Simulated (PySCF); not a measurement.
# Ways to converge the SCF of LiAt⁺

The same problem is solved with other solver options, one edit a run.

Computed with PySCF 2.14.0. Level: each script names its method and basis.

9 further runs of the same task are left out: 2 for a known fault of the program, 7 that didn't finish.

## 1. The system as given

LiAt⁺: 2 atoms, charge 1, spin multiplicity 2.

Bond lengths: Li1–At2 2.352 Å.

## 2. The base run

The input, input.py:

```python
from pyscf import gto, scf, mp

mol = gto.M(
    atom='Li 0 0 0; At 0 0 2.352',
    basis='def2-tzvp',
    ecp={'At': 'def2-tzvp'},
    charge=1,
    spin=1,
    verbose=4,
)
mf = scf.UHF(mol)
mf.kernel()
mp.MP2(mf, frozen=4).kernel()
mf.dip_moment()
print('orbital energies (hartree):', [e[max(0, n-3):n+3].round(4) for e, n in zip(mf.mo_energy, mol.nelec)])
```

Run with:

```bash
$ OMP_NUM_THREADS=1 python input.py
```

The log of this run is left out.

It gives: E(SCF) = -268.605913 Eh, 10 cycles, E(MP2) − E(SCF) = -0.52571 Eh, ⟨S²⟩ = 0.758.

The bond length is a typed value, not an optimised one. The dipole of an ion depends on the origin.

## 3. Level shift -0.2 hartree

Variant 1 changes level shift: none → -0.2 hartree.

input.py: that of step 2 with these lines changed.

```diff
@@ -11,2 +11,3 @@
 mf = scf.UHF(mol)
+mf.level_shift = -0.2
 mf.kernel()
```

Run with:

```bash
$ OMP_NUM_THREADS=1 python input.py
```

The log of the run:

```text
PySCF version 2.14.0

[INPUT] verbose = 4
[INPUT] num. atoms = 2
[INPUT] num. electrons = 27
[INPUT] charge = 1
[INPUT] spin (= nelec alpha-beta = 2S) = 1
[INPUT] symmetry False subgroup None
[INPUT] Mole.unit = angstrom
[INPUT] Symbol           X                Y                Z      unit          X                Y                Z       unit  Magmom
[INPUT]  1 Li     0.000000000000   0.000000000000   0.000000000000 AA    0.000000000000   0.000000000000   0.000000000000 Bohr   0.0
[INPUT]  2 At     0.000000000000   0.000000000000   2.352000000000 AA    0.000000000000   0.000000000000   4.444635844977 Bohr   0.0

nuclear repulsion = 16.874273307398
number of shells = 24
number of NR pGTOs = 115
number of NR cGTOs = 64
basis = def2-tzvp
ecp = {'At': 'def2-tzvp'}

******** <class 'pyscf.scf.uhf.UHF'> ********
method = UHF
initial guess = minao
damping factor = 0
level_shift factor = -0.2
DIIS = <class 'pyscf.scf.diis.CDIIS'>
diis_start_cycle = 1
diis_space = 8
diis_damp = 0
SCF conv_tol = 1e-09
SCF conv_tol_grad = None
SCF max_cycles = 50
direct_scf = True
direct_scf_tol = 1e-13
number electrons alpha = 14  beta = 13
Set gradient conv threshold to 3.16228e-05
init E= -230.910060440896
[... the frontier-level lines of each cycle are left out ...]

cycle= 1 E= -267.801471369707  delta_E= -36.9  |g|= 1.65  |ddm|= 9.02
cycle= 2 E= -268.184943845302  delta_E= -0.383  |g|= 1.07  |ddm|= 4.19
cycle= 3 E= -268.560954370077  delta_E= -0.376  |g|= 0.24  |ddm|= 1.93
cycle= 4 E= -268.596724836  delta_E= -0.0358  |g|= 0.113  |ddm|= 0.759
cycle= 5 E= -268.602137620222  delta_E= -0.00541  |g|= 0.0483  |ddm|= 0.339
cycle= 6 E= -268.604793885121  delta_E= -0.00266  |g|= 0.0242  |ddm|= 0.217
cycle= 7 E= -268.605328380075  delta_E= -0.000534  |g|= 0.0156  |ddm|= 0.132
cycle= 8 E= -268.605629692142  delta_E= -0.000301  |g|= 0.0106  |ddm|= 0.0964
cycle= 9 E= -268.605748061182  delta_E= -0.000118  |g|= 0.00782  |ddm|= 0.0702
cycle= 10 E= -268.605816941512  delta_E= -6.89e-05  |g|= 0.00592  |ddm|= 0.054
[... 15 lines of further cycles left out ...]
cycle= 26 E= -268.605912909543  delta_E= -3.87e-08  |g|= 0.000153  |ddm|= 0.00146
cycle= 27 E= -268.605912934959  delta_E= -2.54e-08  |g|= 0.000124  |ddm|= 0.00118
cycle= 28 E= -268.605912951671  delta_E= -1.67e-08  |g|= 0.000101  |ddm|= 0.000962
cycle= 29 E= -268.605912962668  delta_E= -1.1e-08  |g|= 8.16e-05  |ddm|= 0.000781
cycle= 30 E= -268.605912969916  delta_E= -7.25e-09  |g|= 6.63e-05  |ddm|= 0.000635
cycle= 31 E= -268.605912974694  delta_E= -4.78e-09  |g|= 5.38e-05  |ddm|= 0.000516
cycle= 32 E= -268.60591297785  delta_E= -3.16e-09  |g|= 4.37e-05  |ddm|= 0.00042
cycle= 33 E= -268.605912979934  delta_E= -2.08e-09  |g|= 3.56e-05  |ddm|= 0.000341
cycle= 34 E= -268.605912981311  delta_E= -1.38e-09  |g|= 2.89e-05  |ddm|= 0.000278
cycle= 35 E= -268.605912982222  delta_E= -9.11e-10  |g|= 2.35e-05  |ddm|= 0.000226
Extra cycle  E= -268.605912983785  delta_E= -1.56e-09  |g|= 8.4e-06  |ddm|= 7.05e-05
converged SCF energy = -268.605912983785  <S^2> = 0.75800218  2S+1 = 2.0079862

******** <class 'pyscf.mp.ump2.UMP2'> ********
nocc = (np.int64(10), np.int64(9)), nmo = (60, 60)
frozen orbitals 4
E(UMP2) = -269.131618774388  E_corr = -0.525705790603095
E(SCS-UMP2) = -269.074746877939  E_corr = -0.468833894153983
E_corr(same-spin) = -0.186938139888151
E_corr(oppo-spin) = -0.338767650714944

WARN: System has nonzero charge 1; the dipole moment is origin-dependent.
Location of origin: [0. 0. 0.]

Dipole moment(X, Y, Z, Debye):  0.00000,  0.00000,  3.05632
orbital energies (hartree): [array([-0.6354, -0.6136, -0.581 , -0.151 , -0.0939, -0.0865]), array([-1.1135, -0.5955, -0.5622, -0.2473, -0.15  , -0.0861])]
```

Run time: 3.2 s. Hardware: 1 thread of Arm Neoverse N1, shared host.

Outcome: E(SCF) = -268.605913 Eh (no change), 35 cycles, E(MP2) − E(SCF) = -0.52571 Eh, ⟨S²⟩ = 0.758.

## 4. Level shift 0.5 hartree

Variant 2 changes level shift: none → 0.5 hartree.

input.py: that of step 2 with these lines changed.

```diff
@@ -11,2 +11,3 @@
 mf = scf.UHF(mol)
+mf.level_shift = 0.5
 mf.kernel()
```

Run with:

```bash
$ OMP_NUM_THREADS=1 python input.py
```

The log of the run:

```text
[... 24 set-up lines left out, the same as in an earlier log ...]
level_shift factor = 0.5
[... 11 set-up lines left out, the same as in an earlier log ...]
init E= -230.910060440896
[... the frontier-level lines of each cycle are left out ...]

cycle= 1 E= -268.201650075928  delta_E= -37.3  |g|= 1.62  |ddm|= 8.96
cycle= 2 E= -268.591150852906  delta_E= -0.39  |g|= 0.262  |ddm|= 2.23
cycle= 3 E= -268.603802375498  delta_E= -0.0127  |g|= 0.0399  |ddm|= 0.329
cycle= 4 E= -268.605243287406  delta_E= -0.00144  |g|= 0.0195  |ddm|= 0.0579
cycle= 5 E= -268.6057017707  delta_E= -0.000458  |g|= 0.00997  |ddm|= 0.0281
cycle= 6 E= -268.605835731416  delta_E= -0.000134  |g|= 0.00517  |ddm|= 0.0136
cycle= 7 E= -268.605887139679  delta_E= -5.14e-05  |g|= 0.00284  |ddm|= 0.00926
cycle= 8 E= -268.605904542776  delta_E= -1.74e-05  |g|= 0.00163  |ddm|= 0.00565
cycle= 9 E= -268.605910562557  delta_E= -6.02e-06  |g|= 0.000865  |ddm|= 0.00345
cycle= 10 E= -268.605912301134  delta_E= -1.74e-06  |g|= 0.000467  |ddm|= 0.00184
cycle= 11 E= -268.605912794633  delta_E= -4.93e-07  |g|= 0.000244  |ddm|= 0.000971
cycle= 12 E= -268.60591293127  delta_E= -1.37e-07  |g|= 0.000129  |ddm|= 0.00051
cycle= 13 E= -268.605912969481  delta_E= -3.82e-08  |g|= 6.75e-05  |ddm|= 0.000272
cycle= 14 E= -268.605912980005  delta_E= -1.05e-08  |g|= 3.55e-05  |ddm|= 0.000143
cycle= 15 E= -268.605912982901  delta_E= -2.9e-09  |g|= 1.86e-05  |ddm|= 7.48e-05
cycle= 16 E= -268.605912983699  delta_E= -7.99e-10  |g|= 9.8e-06  |ddm|= 3.93e-05
Extra cycle  E= -268.605912983967  delta_E= -2.68e-10  |g|= 3.54e-06  |ddm|= 2.93e-05
converged SCF energy = -268.605912983967  <S^2> = 0.7580024  2S+1 = 2.0079865

******** <class 'pyscf.mp.ump2.UMP2'> ********
nocc = (np.int64(10), np.int64(9)), nmo = (60, 60)
frozen orbitals 4
E(UMP2) = -269.131618925888  E_corr = -0.525705941921169
E(SCS-UMP2) = -269.074747026583  E_corr = -0.46883404261671
E_corr(same-spin) = -0.186938178102338
E_corr(oppo-spin) = -0.338767763818831

WARN: System has nonzero charge 1; the dipole moment is origin-dependent.
Location of origin: [0. 0. 0.]

Dipole moment(X, Y, Z, Debye):  0.00000, -0.00000,  3.05641
orbital energies (hartree): [array([-0.6354, -0.6136, -0.581 , -0.151 , -0.0939, -0.0865]), array([-1.1135, -0.5955, -0.5622, -0.2473, -0.15  , -0.0861])]
```

It took 2.6 s on 1 thread of Arm Neoverse N1, shared host.

Result: E(SCF) = -268.605913 Eh (no change), 16 cycles, E(MP2) − E(SCF) = -0.52571 Eh, ⟨S²⟩ = 0.758.

## 5. Smearing width 0.2 hartree

Variant 3 changes smearing width: none → 0.2 hartree; step after the SCF: mp2 → none.

input.py: that of step 2 with these lines changed.

```diff
@@ -1,2 +1,2 @@
-from pyscf import gto, scf, mp
+from pyscf import gto, scf
 
@@ -11,4 +11,4 @@
 mf = scf.UHF(mol)
+mf = scf.addons.smearing_(mf, sigma=0.2, method='fermi')
 mf.kernel()
-mp.MP2(mf, frozen=4).kernel()
 mf.dip_moment()
```

Run with:

```bash
$ OMP_NUM_THREADS=1 python input.py
```

The log of the run:

```text
[... 20 set-up lines left out, the same as in an earlier log ...]
******** <class 'pyscf.scf.smearing.SmearingUHF'> ********
method = SmearingUHF
[... 2 set-up lines left out, the same as in an earlier log ...]
level_shift factor = 0
[... 11 set-up lines left out, the same as in an earlier log ...]
init E= -230.910060440896
    sigma = 0.2  Optimized mu = -0.923490293146  entropy = 7.75797092564
    Total E(T) = -267.303787587109  Free energy = -268.855381772237  E0 = -268.079584679673
cycle= 1 E= -267.303787587109  delta_E= -36.4  |g|= 3.09  |ddm|= 8.94
    sigma = 0.2  Optimized mu = -0.432459476144  entropy = 12.577397369
    Total E(T) = -266.744061139518  Free energy = -269.259540613313  E0 = -268.001800876416
cycle= 2 E= -266.744061139518  delta_E= 0.56  |g|= 1.65  |ddm|= 3.81
    sigma = 0.2  Optimized mu = -0.607973449335  entropy = 10.6857019769
    Total E(T) = -267.428064632682  Free energy = -269.565205028072  E0 = -268.496634830377
cycle= 3 E= -267.428064632682  delta_E= -0.684  |g|= 0.398  |ddm|= 1.78
    sigma = 0.2  Optimized mu = -0.563861973609  entropy = 11.1140758559
    Total E(T) = -267.357761627119  Free energy = -269.58057679829  E0 = -268.469169212705
cycle= 4 E= -267.357761627119  delta_E= 0.0703  |g|= 0.124  |ddm|= 0.351
    sigma = 0.2  Optimized mu = -0.566405634211  entropy = 11.0727153146
    Total E(T) = -267.367362750167  Free energy = -269.58190581309  E0 = -268.474634281629
cycle= 5 E= -267.367362750167  delta_E= -0.0096  |g|= 0.0203  |ddm|= 0.0445
    sigma = 0.2  Optimized mu = -0.568992815318  entropy = 11.0472257269
    Total E(T) = -267.372508118409  Free energy = -269.581953263786  E0 = -268.477230691097
cycle= 6 E= -267.372508118409  delta_E= -0.00515  |g|= 0.00417  |ddm|= 0.0204
    sigma = 0.2  Optimized mu = -0.568578942596  entropy = 11.0511684326
    Total E(T) = -267.371721815608  Free energy = -269.581955502125  E0 = -268.476838658866
cycle= 7 E= -267.371721815608  delta_E= 0.000786  |g|= 0.000328  |ddm|= 0.00354
    sigma = 0.2  Optimized mu = -0.568596845005  entropy = 11.0508833032
    Total E(T) = -267.371778864022  Free energy = -269.581955524667  E0 = -268.476867194344
cycle= 8 E= -267.371778864022  delta_E= -5.7e-05  |g|= 5.08e-05  |ddm|= 0.000322
    sigma = 0.2  Optimized mu = -0.568599175355  entropy = 11.0508740353
    Total E(T) = -267.371780718643  Free energy = -269.581955525706  E0 = -268.476868122175
cycle= 9 E= -267.371780718643  delta_E= -1.85e-06  |g|= 1.01e-05  |ddm|= 6.9e-05
    sigma = 0.2  Optimized mu = -0.568597037204  entropy = 11.0508827762
    Total E(T) = -267.37177897049  Free energy = -269.581955525739  E0 = -268.476867248114
cycle= 10 E= -267.37177897049  delta_E= 1.75e-06  |g|= 2.26e-06  |ddm|= 1.64e-05
    sigma = 0.2  Optimized mu = -0.568597352316  entropy = 11.0508802753
    Total E(T) = -267.371779470682  Free energy = -269.58195552574  E0 = -268.476867498211
cycle= 11 E= -267.371779470682  delta_E= -5e-07  |g|= 2.08e-07  |ddm|= 2.43e-06
    sigma = 0.2  Optimized mu = -0.568597364666  entropy = 11.0508802569
    Total E(T) = -267.371779474368  Free energy = -269.58195552574  E0 = -268.476867500054
cycle= 12 E= -267.371779474368  delta_E= -3.69e-09  |g|= 5.53e-08  |ddm|= 2.21e-07
    sigma = 0.2  Optimized mu = -0.568597367159  entropy = 11.0508802378
    Total E(T) = -267.371779478173  Free energy = -269.581955525739  E0 = -268.476867501956
cycle= 13 E= -267.371779478173  delta_E= -3.81e-09  |g|= 3.02e-08  |ddm|= 2.36e-08
    sigma = 0.2  Optimized mu = -0.56859736836  entropy = 11.0508802257
    Total E(T) = -267.371779480608  Free energy = -269.58195552574  E0 = -268.476867503174
cycle= 14 E= -267.371779480608  delta_E= -2.43e-09  |g|= 2.08e-08  |ddm|= 9.56e-09
    sigma = 0.2  Optimized mu = -0.568597368487  entropy = 11.0508802236
    Total E(T) = -267.371779481028  Free energy = -269.581955525739  E0 = -268.476867503384
cycle= 15 E= -267.371779481028  delta_E= -4.2e-10  |g|= 1.67e-08  |ddm|= 2.62e-09
    sigma = 0.2  Optimized mu = -0.568597369451  entropy = 11.0508802088
    Total E(T) = -267.371779483985  Free energy = -269.58195552574  E0 = -268.476867504862
Extra cycle  E= -267.371779483985  delta_E= -2.96e-09  |g|= 1.37e-08  |ddm|= 1.54e-08
converged SCF energy = -267.371779483985  <S^2> = 1.6342483e-13  2S+1 = 1

WARN: System has nonzero charge 1; the dipole moment is origin-dependent.
Location of origin: [0. 0. 0.]

Dipole moment(X, Y, Z, Debye): -0.00000,  0.00000, 10.76610
orbital energies (hartree): [array([-0.6382, -0.5967, -0.5967, -0.1734, -0.119 , -0.119 ]), array([-1.3108, -0.6382, -0.5967, -0.5967, -0.1734, -0.119 ])]
```

Wall time 2.1 s (1 thread of Arm Neoverse N1, shared host).

The smearing width (0.2 hartree) was meant as a poor choice, so the numbers below may not describe LiAt⁺ as the base run means it. Result: E(SCF) = -267.371779 Eh, 15 cycles, ⟨S²⟩ = 0.000.

Smearing with one chemical potential does not keep the typed spin. The energy is that at the smeared occupations, without the entropy term. Smearing with one chemical potential need not keep the typed spin, and ⟨S²⟩ has no meaning at fractional occupations. Both spins end with the same levels: the smearing has lost the typed open shell.

## 6. Second-order solver on

Variant 4 changes second-order solver: off → on.

input.py: that of step 2 with these lines changed.

```diff
@@ -11,2 +11,3 @@
 mf = scf.UHF(mol)
+mf = mf.newton()
 mf.kernel()
```

Run with:

```bash
$ OMP_NUM_THREADS=1 python input.py
```

The log of the run:

```text
[... 20 set-up lines left out, the same as in an earlier log ...]
******** <class 'pyscf.soscf.newton_ah.SecondOrderUHF'> ********
method = SecondOrderUHF
[... 13 set-up lines left out, the same as in an earlier log ...]
******** <class 'pyscf.scf.uhf.UHF'> Newton solver flags ********
SCF tol = 1e-09
conv_tol_grad = None
max. SCF cycles = 50
[... 2 set-up lines left out, the same as in an earlier log ...]
max_cycle_inner = 12
max_stepsize = 0.05
ah_start_tol = 1e+09
ah_level_shift = 0
ah_conv_tol = 1e-12
ah_lindep = 1e-14
ah_start_cycle = 1
ah_max_cycle = 40
ah_grad_trust_region = 2.5
kf_interval = 4
kf_trust_region = 5
canonicalization = True
Set conv_tol_grad to 3.16228e-05
[... the frontier-level lines of each cycle are left out ...]
[... 1 set-up line left out, the same as in an earlier log ...]
[... 1 set-up line left out, the same as in an earlier log ...]
[... 1 set-up line left out, the same as in an earlier log ...]
Initial guess E= -267.968702116871  |g|= 1.58892
macro= 0  E= -268.604418100197  delta_E= -0.635716  |g|= 0.150348  3 KF 10 JK
macro= 1  E= -268.60591298391  delta_E= -0.00149488  |g|= 0.000266695  3 KF 12 JK
macro= 2  E= -268.60591298391  delta_E= -3.41061e-13  |g|= 1.13879e-05  1 KF 2 JK
Canonicalize SCF orbitals
macro X = 3  E=-268.60591298391  |g|= 1.13879e-05  total 8 KF 28 JK
converged SCF energy = -268.60591298391  <S^2> = 0.75800243  2S+1 = 2.0079865

******** <class 'pyscf.mp.ump2.UMP2'> ********
nocc = (np.int64(10), np.int64(9)), nmo = (60, 60)
frozen orbitals 4
E(UMP2) = -269.131618841457  E_corr = -0.525705857546911
E(SCS-UMP2) = -269.074746931998  E_corr = -0.468833948087201
E_corr(same-spin) = -0.186938170348953
E_corr(oppo-spin) = -0.338767687197958

WARN: System has nonzero charge 1; the dipole moment is origin-dependent.
Location of origin: [0. 0. 0.]

Dipole moment(X, Y, Z, Debye):  0.00000, -0.00000,  3.05630
orbital energies (hartree): [array([-0.6354, -0.6136, -0.581 , -0.151 , -0.0939, -0.0865]), array([-1.1135, -0.5955, -0.5622, -0.2473, -0.15  , -0.0861])]
```

Run time: 2.6 s. Hardware: 1 thread of Arm Neoverse N1, shared host.

This run: E(SCF) = -268.605913 Eh (no change), 3 macro-iterations, E(MP2) − E(SCF) = -0.52571 Eh, ⟨S²⟩ = 0.758.

## 7. All runs together

| run | E(SCF) (hartree) | from base (eV) | cycles | gap, α spin (eV) | after the SCF |
| --- | --- | --- | --- | --- | --- |
| base | -268.605913 | 0 | 10 | 11.70 | MP2 correlation -14.305 eV, core frozen |
| level shift -0.2 hartree | -268.605913 | 0.0000 | 35 | 11.70 | MP2 correlation -14.305 eV, core frozen |
| level shift 0.5 hartree | -268.605913 | 0.0000 | 16 | 11.70 | MP2 correlation -14.305 eV, core frozen |
| smearing width 0.2 hartree (poor choice) | -267.371779 | not comparable | 15 | n/a | n/a |
| second-order solver on | -268.605913 | 0.0000 | 3 macro | 11.70 | MP2 correlation -14.305 eV, core frozen |

Wall time on 1 thread of Arm Neoverse N1, shared host, start-up included: base 2.4 s; level shift -0.2 hartree 3.2 s; level shift 0.5 hartree 2.6 s; smearing width 0.2 hartree (poor choice) 2.1 s; second-order solver on 2.6 s.

Distance from each run's final energy (log10 hartree) by cycle:

| run | cycle 1 | cycle 2 | cycle 3 | cycle 5 | cycle 8 | cycle 12 |
| --- | --- | --- | --- | --- | --- | --- |
| base | -0.2 | -1.0 | -3.1 | -4.9 | -8.7 | done |
| level shift -0.2 hartree | -0.1 | -0.4 | -1.3 | -2.4 | -3.5 | -4.5 |
| level shift 0.5 hartree | -0.4 | -1.8 | -2.7 | -3.7 | -5.1 | -7.3 |
| smearing width 0.2 hartree (poor choice) | -1.2 | -0.2 | -1.2 | -2.4 | -6.2 | -8.0 |
| second-order solver on | -2.8 | < -11 | < -11 | done | done | done |

**Reading.** The SCF energy stays the same, to the digits that matter, with level shift -0.2 hartree or level shift 0.5 hartree or second-order solver on. The base needs 10 cycles and the run with level shift -0.2 hartree needs 35. Rows marked «poor choice» come from settings spoiled on purpose.
